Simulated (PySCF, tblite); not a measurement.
**C₇H₁₁BrO₂: geometry, infrared bands and NMR shifts**

Aim: predict the infrared bands and NMR shifts of C₇H₁₁BrO₂ (`CO[C@@H]1CC[C@@]1(C)C(=O)Br`).

Computed with tblite 0.8.0 and PySCF 2.14.0, with density-fitted response routines of our own, on a single molecule in the gas phase. Atoms are numbered from 0 throughout.

### Step 1. The molecule as given

21 atoms, charge 0, multiplicity 1; geometry from: force field or distance geometry start.

Bonds of the start (Å): C0–O1 1.41, O1–C2 1.37, C2–C3 1.51, C3–C4 1.50, C4–C5 1.54, C5–C6 1.52, C5–C7 1.47, C7–O8 1.23, C7–Br9 1.90, C5–C2 1.53, C0–H10 1.10, C0–H11 1.11, C0–H12 1.10, C2–H13 1.12, C3–H14 1.09, C3–H15 1.12, C4–H16 1.12, C4–H17 1.09, C6–H18 1.10, C6–H19 1.10, C6–H20 1.12.

### Step 2. Geometry optimisation with GFN2-xTB

The job: settings as JSON, then the geometry in Å.

```
{"job": {"kind": "relax", "xc": "GFN2-xTB", "basis": "xTB"}, "charge": 0, "multiplicity": 1}
C      2.609800    -0.032700    -0.840500
O      1.419900    -0.729100    -0.523400
C      0.636100     0.116000     0.211700
C      0.171600    -0.399500     1.554800
C     -1.132900     0.307500     1.303600
C     -0.835700     0.118600    -0.193600
C     -1.384600    -1.244600    -0.597200
C     -1.288300     1.227900    -1.040500
O     -1.759800     0.935700    -2.137500
Br    -1.221300     3.064200    -0.568300
H      3.250700    -0.712100    -1.425200
H      3.103300     0.229000     0.113200
H      2.300500     0.867500    -1.390100
H      1.052900     1.141300     0.378700
H      0.151200    -1.488400     1.594700
H      0.749200     0.047600     2.402400
H     -1.038500     1.390900     1.567500
H     -2.034800    -0.178500     1.662600
H     -1.019100    -1.574200    -1.575700
H     -1.247200    -1.988800     0.206400
H     -2.492000    -1.081500    -0.704000
```

Run with:

```bash
$ OMP_NUM_THREADS=1 python probes_run.py task.json out
```

The driver reads the jobs from task.json and runs them one after another.

**Question.** This job is followed by: GFN2-xTB harmonic vibrations, gas phase; GIAO PBE0/pcSseg-1 NMR shielding, non-relativistic, gas phase. What will the session give for the following? strongest single infrared mode (GFN2-xTB); zero-point energy (GFN2-xTB); ¹³C shifts against TMS (PBE0/pcSseg-1); ¹H shifts against TMS (PBE0/pcSseg-1, means over atoms taken as alike); ¹⁷O shifts against H2O (PBE0/pcSseg-1); ⁷⁹Br shifts against HBr (PBE0/pcSseg-1); surface potential, least and greatest.

The runs gave:

| quantity | value |
| --- | --- |
| strongest single infrared mode (GFN2-xTB) | 1831 cm⁻¹, 492 km/mol |
| zero-point energy (GFN2-xTB) | 105.2 kcal/mol |
| ¹³C shifts against TMS (PBE0/pcSseg-1) | 198.1, 81.7, 60.3, 59.8, 27.2, 26.5, 19.1 ppm |
| ¹H shifts against TMS (PBE0/pcSseg-1, means over atoms taken as alike) | 4.36, 3.42, 2.76, 2.38, 2.11, 1.57, 1.41 ppm |
| ¹⁷O shifts against H2O (PBE0/pcSseg-1) | 611.9, 49.8 ppm |
| ⁷⁹Br shifts against HBr (PBE0/pcSseg-1) | 908 ppm |
| surface potential, least and greatest | -1.18 V and 0.89 V |

The optimisation took 153 steps and gained 1.027 eV; among the close pairs (by a distance rule), C7–Br9 changed most, from 1.897 to 1.990 Å. No mode is imaginary among the 57: a minimum at this level. The strongest single mode, at 1831 cm⁻¹, moves mainly C7 and O8. Unscaled tight-binding wavenumbers are off by several per cent, some by more. Its intensities can rank the bands wrongly. C7 stands next to heavy halogen, whose spin-orbit shielding this run leaves out, so the computed shift lies too far downfield, most of all for carbon beside Br or I. H13 (hydrogen on an sp3 CH bonded to O) lies farthest downfield among hydrogen, at 4.36 ppm; its carbon carries O, which withdraws density. At PBE0/pcSseg-1: The widest tensor belongs to Br9: span 1867 ppm, with a paramagnetic part of -1411 ppm. By nearest atom (PBE0/pcSseg-1), the HOMO sits on O1 45 %; C5 13 % and the LUMO on C7 46 %; O8 28 %. Spin-orbit coupling is left out, which matters for shieldings and couplings at and beside the heavy atoms.

Run time: one of the runs behind this, the PBE0/pcSseg-1 NMR shielding run (21 atoms in its input), needed 3.5 min of wall time on one thread (processor not recorded).
